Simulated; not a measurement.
# Shell filling in a Woods-Saxon well (radius 1.59 bohr*, depth 55.2 hartree*, edge 0.066 bohr*), N = 25 to 31

Aim: add electrons one at a time to a Woods-Saxon well (radius 1.59 bohr*, depth 55.2 hartree*, edge 0.066 bohr*), try the lowest free levels for each, keep the configuration of least energy, and see where shells close.

The numbers are computed with a radial solver (version 2): non-relativistic spin-polarised Kohn-Sham, LDA (Slater exchange, Perdew-Wang correlation), spherically averaged shells.

## 1. What is given

- well: a Woods-Saxon well (radius 1.59 bohr*, depth 55.2 hartree*, edge 0.066 bohr*)
- functional: LDA (Slater exchange, Perdew-Wang correlation)
- levels: named by radial order: 1s, 1p, 1d, 2s, 1f and so on
- units: effective atomic units, hartree* and bohr*
- configuration carried in: 1s2 1p6 1d10 2s(up 1, down 0) 1f(up 5, down 0) (N = 24, energy -952.515645)

Each count now gets its runs.

## 2. N = 25

Next run: add 1f up. The run's settings:

```ini
kind = woods-saxon
xc = PW
radius = 1.59  # bohr
depth = 55.2  # hartree
edge = 0.066  # bohr
z = 0  # e
electrons = 25
background = 0  # e
configuration = 1s2 1p6 1d10 2s(up 1, down 0) 1f(up 6, down 0)
```

Started as:

```console
$ python run_model.py task.json out
```

task.json names the series; the program runs every candidate in turn, and a move starts from the lowest state found so far. In the records, mag is the spin moment and err the last SCF error; their hartree and bohr are effective units.

Main fields of the result record, rounded:

```text
{
  "status": "converged",
  "energy_total [hartree]": -979.524894,
  "energy_kinetic [hartree]": 134.3615,
  "energy_external [hartree]": -1347.622,
  "energy_hartree [hartree]": 258.6443,
  "energy_xc [hartree]": -24.90823,
  "energy_background [hartree]": 0.0,
  "orbitals [level, occupation, hartree, mean radius in bohr]": [
    ["1s up", 1, -32.4737, 0.983841],
    ["1p up", 3, -31.1803, 1.06747],
    ["1d up", 5, -29.2015, 1.1266],
    ["2s up", 1, -26.6448, 0.765792],
    ["1f up", 6, -26.6359, 1.1727],
    ["1s down", 1, -32.2805, 0.984668],
    ["1p down", 3, -30.9904, 1.0666],
    ["1d down", 5, -29.008, 1.12589]
  ],
  "r2_mean [bohr^2]": 1.268481,
  "mag [bohr magneton]": 7,
  "err": 1.2e-10
}
```

Next run: add 1f down. Changed: configuration = 1s2 1p6 1d10 2s(up 1, down 0) 1f(up 5, down 1).

Result:

```text
{
  "status": "converged",
  "energy_total [hartree]": -979.35901,
  "energy_kinetic [hartree]": 134.357,
  "energy_external [hartree]": -1347.609,
  "energy_hartree [hartree]": 258.6354,
  "energy_xc [hartree]": -24.74197,
  "energy_background [hartree]": 0.0,
  "orbitals [level, occupation, hartree, mean radius in bohr]": [
    ["1s up", 1, -32.4527, 0.982988],
    ["1p up", 3, -31.1565, 1.06711],
    ["1d up", 5, -29.1762, 1.12645],
    ["2s up", 1, -26.6344, 0.766113],
    ["1f up", 5, -26.6098, 1.17266],
    ["1s down", 1, -32.3097, 0.985802],
    ["1p down", 3, -31.0232, 1.06712],
    ["1d down", 5, -29.043, 1.12614],
    ["1f down", 1, -26.475, 1.17245]
  ],
  "r2_mean [bohr^2]": 1.268574,
  "mag [bohr magneton]": 5,
  "err": 1.2e-10
}
```

Next run: add 2s down. Changed: configuration = 1s2 1p6 1d10 2s2 1f(up 5, down 0).

Result:

```text
{
  "status": "converged",
  "energy_total [hartree]": -979.241007,
  "energy_kinetic [hartree]": 132.7477,
  "energy_external [hartree]": -1347.657,
  "energy_hartree [hartree]": 260.3129,
  "energy_xc [hartree]": -24.64483,
  "energy_background [hartree]": 0.0,
  "orbitals [level, occupation, hartree, mean radius in bohr]": [
    ["1s up", 1, -32.3405, 0.997296],
    ["1p up", 3, -31.0899, 1.07297],
    ["1d up", 5, -29.1341, 1.12936],
    ["2s up", 1, -26.3104, 0.767512],
    ["1f up", 5, -26.5823, 1.17427],
    ["1s down", 1, -32.2138, 0.992669],
    ["1p down", 3, -30.9486, 1.0709],
    ["1d down", 5, -28.9841, 1.12844],
    ["2s down", 1, -26.2456, 0.769097]
  ],
  "r2_mean [bohr^2]": 1.249431,
  "mag [bohr magneton]": 5,
  "err": 1.7e-10
}
```

Next run: move 1f up to 1f down: the same state as a run above.

Next run: move 1f up to 2s down: the same state as a run above.

Next run: move 2s up to 1f up. Changed: configuration = 1s2 1p6 1d10 1f(up 7, down 0).

Result:

```text
{
  "status": "converged",
  "energy_total [hartree]": -979.449014,
  "energy_kinetic [hartree]": 135.9444,
  "energy_external [hartree]": -1347.558,
  "energy_hartree [hartree]": 257.2679,
  "energy_xc [hartree]": -25.10354,
  "energy_background [hartree]": 0.0,
  "orbitals [level, occupation, hartree, mean radius in bohr]": [
    ["1s up", 1, -32.5664, 0.976417],
    ["1p up", 3, -31.2494, 1.0635],
    ["1d up", 5, -29.2541, 1.12426],
    ["1f up", 7, -26.6769, 1.17123],
    ["1s down", 1, -32.3977, 0.969304],
    ["1p down", 3, -31.0575, 1.06043],
    ["1d down", 5, -29.049, 1.12289]
  ],
  "r2_mean [bohr^2]": 1.287275,
  "mag [bohr magneton]": 7,
  "err": 1e-10
}
```

Next run: move 2s up to 1f down. Changed: configuration = 1s2 1p6 1d10 1f(up 6, down 1).

Result:

```text
{
  "status": "converged",
  "energy_total [hartree]": -979.267832,
  "energy_kinetic [hartree]": 135.9363,
  "energy_external [hartree]": -1347.544,
  "energy_hartree [hartree]": 257.2607,
  "energy_xc [hartree]": -24.92119,
  "energy_background [hartree]": 0.0,
  "orbitals [level, occupation, hartree, mean radius in bohr]": [
    ["1s up", 1, -32.5459, 0.975577],
    ["1p up", 3, -31.2262, 1.06315],
    ["1d up", 5, -29.2294, 1.12411],
    ["1f up", 6, -26.6514, 1.17118],
    ["1s down", 1, -32.4263, 0.970562],
    ["1p down", 3, -31.0901, 1.06099],
    ["1d down", 5, -29.084, 1.12316],
    ["1f down", 1, -26.501, 1.17084]
  ],
  "r2_mean [bohr^2]": 1.287355,
  "mag [bohr magneton]": 5,
  "err": 7.3e-11
}
```

| candidate | configuration | above the lowest (hartree*) |
| --- | --- | --- |
| add 1f up | 1s2 1p6 1d10 2s(up 1, down 0) 1f(up 6, down 0) | lowest |
| add 1f down | 1s2 1p6 1d10 2s(up 1, down 0) 1f(up 5, down 1) | 0.166 |
| add 2s down | 1s2 1p6 1d10 2s2 1f(up 5, down 0) | 0.284 |
| move 1f up to 1f down | 1s2 1p6 1d10 2s(up 1, down 0) 1f(up 5, down 1) | 0.166 |
| move 1f up to 2s down | 1s2 1p6 1d10 2s2 1f(up 5, down 0) | 0.284 |
| move 2s up to 1f up | 1s2 1p6 1d10 1f(up 7, down 0) | 0.0759 |
| move 2s up to 1f down | 1s2 1p6 1d10 1f(up 6, down 1) | 0.257 |

Lowest: 1s2 1p6 1d10 2s(up 1, down 0) 1f(up 6, down 0).

## 3. N = 26

Next run: add 1f up. The run's settings:

```ini
kind = woods-saxon
xc = PW
radius = 1.59  # bohr
depth = 55.2  # hartree
edge = 0.066  # bohr
z = 0  # e
electrons = 26
background = 0  # e
configuration = 1s2 1p6 1d10 2s(up 1, down 0) 1f(up 7, down 0)
```

Main fields of the result record, rounded:

```text
{
  "status": "converged",
  "energy_total [hartree]": -1005.78753,
  "energy_kinetic [hartree]": 142.3371,
  "energy_external [hartree]": -1400.526,
  "energy_hartree [hartree]": 278.6718,
  "energy_xc [hartree]": -26.27003,
  "energy_background [hartree]": 0.0,
  "orbitals [level, occupation, hartree, mean radius in bohr]": [
    ["1s up", 1, -31.6935, 0.987888],
    ["1p up", 3, -30.4122, 1.07027],
    ["1d up", 5, -28.4446, 1.12875],
    ["2s up", 1, -25.857, 0.764877],
    ["1f up", 7, -25.8894, 1.17444],
    ["1s down", 1, -31.4797, 0.987969],
    ["1p down", 3, -30.1992, 1.0691],
    ["1d down", 5, -28.2268, 1.12792]
  ],
  "r2_mean [bohr^2]": 1.278764,
  "mag [bohr magneton]": 8,
  "err": 1.2e-10
}
```

Next run: add 1f down. Changed: configuration = 1s2 1p6 1d10 2s(up 1, down 0) 1f(up 6, down 1).

Result:

```text
{
  "status": "converged",
  "energy_total [hartree]": -1005.59613,
  "energy_kinetic [hartree]": 142.3313,
  "energy_external [hartree]": -1400.511,
  "energy_hartree [hartree]": 278.662,
  "energy_xc [hartree]": -26.07809,
  "energy_background [hartree]": 0.0,
  "orbitals [level, occupation, hartree, mean radius in bohr]": [
    ["1s up", 1, -31.6733, 0.987086],
    ["1p up", 3, -30.3894, 1.06994],
    ["1d up", 5, -28.4204, 1.12861],
    ["2s up", 1, -25.8472, 0.765169],
    ["1f up", 6, -25.8644, 1.1744],
    ["1s down", 1, -31.5089, 0.989093],
    ["1p down", 3, -30.2321, 1.06962],
    ["1d down", 5, -28.2618, 1.12817],
    ["1f down", 1, -25.7035, 1.17416]
  ],
  "r2_mean [bohr^2]": 1.27886,
  "mag [bohr magneton]": 6,
  "err": 1.2e-10
}
```

Next run: add 2s down. Changed: configuration = 1s2 1p6 1d10 2s2 1f(up 6, down 0).

Result:

```text
{
  "status": "converged",
  "energy_total [hartree]": -1005.45072,
  "energy_kinetic [hartree]": 140.7251,
  "energy_external [hartree]": -1400.556,
  "energy_hartree [hartree]": 280.3593,
  "energy_xc [hartree]": -25.97956,
  "energy_background [hartree]": 0.0,
  "orbitals [level, occupation, hartree, mean radius in bohr]": [
    ["1s up", 1, -31.5625, 1.00125],
    ["1p up", 3, -30.3234, 1.07575],
    ["1d up", 5, -28.3786, 1.13151],
    ["2s up", 1, -25.522, 0.766744],
    ["1f up", 6, -25.8371, 1.176],
    ["1s down", 1, -31.4138, 0.995915],
    ["1p down", 3, -30.1579, 1.07338],
    ["1d down", 5, -28.2031, 1.13046],
    ["2s down", 1, -25.4467, 0.768525]
  ],
  "r2_mean [bohr^2]": 1.26037,
  "mag [bohr magneton]": 6,
  "err": 2.1e-10
}
```

Next run: move 2s up to 1f down. Changed: configuration = 1s2 1p6 1d10 1f(up 7, down 1).

Result:

```text
{
  "status": "converged",
  "energy_total [hartree]": -1005.54616,
  "energy_kinetic [hartree]": 143.9108,
  "energy_external [hartree]": -1400.45,
  "energy_hartree [hartree]": 277.2672,
  "energy_xc [hartree]": -26.27451,
  "energy_background [hartree]": 0.0,
  "orbitals [level, occupation, hartree, mean radius in bohr]": [
    ["1s up", 1, -31.7653, 0.979696],
    ["1p up", 3, -30.4582, 1.06599],
    ["1d up", 5, -28.4728, 1.12628],
    ["1f up", 7, -25.9053, 1.17293],
    ["1s down", 1, -31.6246, 0.973902],
    ["1p down", 3, -30.2986, 1.06351],
    ["1d down", 5, -28.3026, 1.12519],
    ["1f down", 1, -25.7294, 1.17254]
  ],
  "r2_mean [bohr^2]": 1.297028,
  "mag [bohr magneton]": 6,
  "err": 7.9e-11
}
```

Next run: move 2s up to 2s down. Changed: configuration = 1s2 1p6 1d10 2s(up 0, down 1) 1f(up 7, down 0).

Result:

```text
{
  "status": "converged",
  "energy_total [hartree]": -1005.69851,
  "energy_kinetic [hartree]": 142.3552,
  "energy_external [hartree]": -1400.519,
  "energy_hartree [hartree]": 278.6508,
  "energy_xc [hartree]": -26.1855,
  "energy_background [hartree]": 0.0,
  "orbitals [level, occupation, hartree, mean radius in bohr]": [
    ["1s up", 1, -31.6532, 0.994267],
    ["1p up", 3, -30.3928, 1.0719],
    ["1d up", 5, -28.4322, 1.12917],
    ["1f up", 7, -25.8792, 1.17451],
    ["1s down", 1, -31.5281, 0.981151],
    ["1p down", 3, -30.2251, 1.06737],
    ["1d down", 5, -28.2451, 1.12749],
    ["2s down", 1, -25.7714, 0.767581]
  ],
  "r2_mean [bohr^2]": 1.278969,
  "mag [bohr magneton]": 6,
  "err": 1.3e-10
}
```

Next run: move 1f up to 1f down: the same state as a run above.

Next run: move 1f up to 2s down: the same state as a run above.

| candidate | configuration | above the lowest (hartree*) |
| --- | --- | --- |
| add 1f up | 1s2 1p6 1d10 2s(up 1, down 0) 1f(up 7, down 0) | lowest |
| add 1f down | 1s2 1p6 1d10 2s(up 1, down 0) 1f(up 6, down 1) | 0.191 |
| add 2s down | 1s2 1p6 1d10 2s2 1f(up 6, down 0) | 0.337 |
| move 2s up to 1f down | 1s2 1p6 1d10 1f(up 7, down 1) | 0.241 |
| move 2s up to 2s down | 1s2 1p6 1d10 2s(up 0, down 1) 1f(up 7, down 0) | 0.0890 |
| move 1f up to 1f down | 1s2 1p6 1d10 2s(up 1, down 0) 1f(up 6, down 1) | 0.191 |
| move 1f up to 2s down | 1s2 1p6 1d10 2s2 1f(up 6, down 0) | 0.337 |

Kept: 1s2 1p6 1d10 2s(up 1, down 0) 1f(up 7, down 0).

## 4. N = 27

Next run: add 1f down. The run's settings:

```ini
kind = woods-saxon
xc = PW
radius = 1.59  # bohr
depth = 55.2  # hartree
edge = 0.066  # bohr
z = 0  # e
electrons = 27
background = 0  # e
configuration = 1s2 1p6 1d10 2s(up 1, down 0) 1f(up 7, down 1)
```

Main fields of the result record, rounded:

```text
{
  "status": "converged",
  "energy_total [hartree]": -1031.08788,
  "energy_kinetic [hartree]": 150.2922,
  "energy_external [hartree]": -1453.363,
  "energy_hartree [hartree]": 299.4236,
  "energy_xc [hartree]": -27.44124,
  "energy_background [hartree]": 0.0,
  "orbitals [level, occupation, hartree, mean radius in bohr]": [
    ["1s up", 1, -30.8949, 0.991094],
    ["1p up", 3, -29.6229, 1.07271],
    ["1d up", 5, -27.6649, 1.13073],
    ["2s up", 1, -25.0607, 0.764264],
    ["1f up", 7, -25.1191, 1.17611],
    ["1s down", 1, -30.7099, 0.99235],
    ["1p down", 3, -29.4425, 1.07209],
    ["1d down", 5, -27.4819, 1.13017],
    ["1f down", 1, -24.9332, 1.17584]
  ],
  "r2_mean [bohr^2]": 1.288623,
  "mag [bohr magneton]": 7,
  "err": 1.2e-10
}
```

Next run: add 2s down. Changed: configuration = 1s2 1p6 1d10 2s2 1f(up 7, down 0).

Result:

```text
{
  "status": "converged",
  "energy_total [hartree]": -1030.91519,
  "energy_kinetic [hartree]": 148.689,
  "energy_external [hartree]": -1453.403,
  "energy_hartree [hartree]": 301.1406,
  "energy_xc [hartree]": -27.34133,
  "energy_background [hartree]": 0.0,
  "orbitals [level, occupation, hartree, mean radius in bohr]": [
    ["1s up", 1, -30.7856, 1.00512],
    ["1p up", 3, -29.5575, 1.07848],
    ["1d up", 5, -27.6234, 1.13361],
    ["2s up", 1, -24.7345, 0.766011],
    ["1f up", 7, -25.0919, 1.17771],
    ["1s down", 1, -30.6155, 0.999125],
    ["1p down", 3, -29.3688, 1.07582],
    ["1d down", 5, -27.4235, 1.13245],
    ["2s down", 1, -24.649, 0.76796]
  ],
  "r2_mean [bohr^2]": 1.270739,
  "mag [bohr magneton]": 7,
  "err": 2.5e-10
}
```

Next run: add 1g up. Changed: configuration = 1s2 1p6 1d10 2s(up 1, down 0) 1f(up 7, down 0) 1g(up 1, down 0).

Result:

```text
{
  "status": "converged",
  "energy_total [hartree]": -1028.22651,
  "energy_kinetic [hartree]": 153.259,
  "energy_external [hartree]": -1452.979,
  "energy_hartree [hartree]": 299.1321,
  "energy_xc [hartree]": -27.63857,
  "energy_background [hartree]": 0.0,
  "orbitals [level, occupation, hartree, mean radius in bohr]": [
    ["1s up", 1, -30.9275, 0.991302],
    ["1p up", 3, -29.6562, 1.07273],
    ["1d up", 5, -27.6983, 1.13067],
    ["2s up", 1, -25.0877, 0.76413],
    ["1f up", 7, -25.1522, 1.17602],
    ["1g up", 1, -22.0747, 1.21348],
    ["1s down", 1, -30.6955, 0.990476],
    ["1p down", 3, -29.4223, 1.0711],
    ["1d down", 5, -27.4576, 1.1296]
  ],
  "r2_mean [bohr^2]": 1.29111,
  "mag [bohr magneton]": 9,
  "err": 1.2e-10
}
```

Next run: move 1f down to 2s down: the same state as a run above.

Next run: move 2s up to 1f down. Changed: configuration = 1s2 1p6 1d10 1f(up 7, down 2).

Result:

```text
{
  "status": "converged",
  "energy_total [hartree]": -1030.90738,
  "energy_kinetic [hartree]": 151.8639,
  "energy_external [hartree]": -1453.292,
  "energy_hartree [hartree]": 298.0025,
  "energy_xc [hartree]": -27.48216,
  "energy_background [hartree]": 0.0,
  "orbitals [level, occupation, hartree, mean radius in bohr]": [
    ["1s up", 1, -30.9659, 0.982948],
    ["1p up", 3, -29.6685, 1.06845],
    ["1d up", 5, -27.6929, 1.12828],
    ["1f up", 7, -25.1348, 1.17461],
    ["1s down", 1, -30.8515, 0.978343],
    ["1p down", 3, -29.5391, 1.0665],
    ["1d down", 5, -27.5552, 1.12743],
    ["1f down", 2, -24.9928, 1.17432]
  ],
  "r2_mean [bohr^2]": 1.306284,
  "mag [bohr magneton]": 5,
  "err": 5.9e-11
}
```

Next run: move 2s up to 2s down. Changed: configuration = 1s2 1p6 1d10 2s(up 0, down 1) 1f(up 7, down 1).

Result:

```text
{
  "status": "converged",
  "energy_total [hartree]": -1031.0143,
  "energy_kinetic [hartree]": 150.3072,
  "energy_external [hartree]": -1453.356,
  "energy_hartree [hartree]": 299.4064,
  "energy_xc [hartree]": -27.37145,
  "energy_background [hartree]": 0.0,
  "orbitals [level, occupation, hartree, mean radius in bohr]": [
    ["1s up", 1, -30.8547, 0.997475],
    ["1p up", 3, -29.6034, 1.07435],
    ["1d up", 5, -27.6524, 1.13117],
    ["1f up", 7, -25.1089, 1.17619],
    ["1s down", 1, -30.7567, 0.98559],
    ["1p down", 3, -29.4671, 1.07036],
    ["1d down", 5, -27.4991, 1.12972],
    ["2s down", 1, -24.9899, 0.766427],
    ["1f down", 1, -24.948, 1.17577]
  ],
  "r2_mean [bohr^2]": 1.288781,
  "mag [bohr magneton]": 5,
  "err": 1.4e-10
}
```

| candidate | configuration | above the lowest (hartree*) |
| --- | --- | --- |
| add 1f down | 1s2 1p6 1d10 2s(up 1, down 0) 1f(up 7, down 1) | lowest |
| add 2s down | 1s2 1p6 1d10 2s2 1f(up 7, down 0) | 0.173 |
| add 1g up | 1s2 1p6 1d10 2s(up 1, down 0) 1f(up 7, down 0) 1g(up 1, down 0) | 2.86 |
| move 1f down to 2s down | 1s2 1p6 1d10 2s2 1f(up 7, down 0) | 0.173 |
| move 2s up to 1f down | 1s2 1p6 1d10 1f(up 7, down 2) | 0.181 |
| move 2s up to 2s down | 1s2 1p6 1d10 2s(up 0, down 1) 1f(up 7, down 1) | 0.0736 |

Kept: 1s2 1p6 1d10 2s(up 1, down 0) 1f(up 7, down 1).

(Continued in part 2 of 3.)
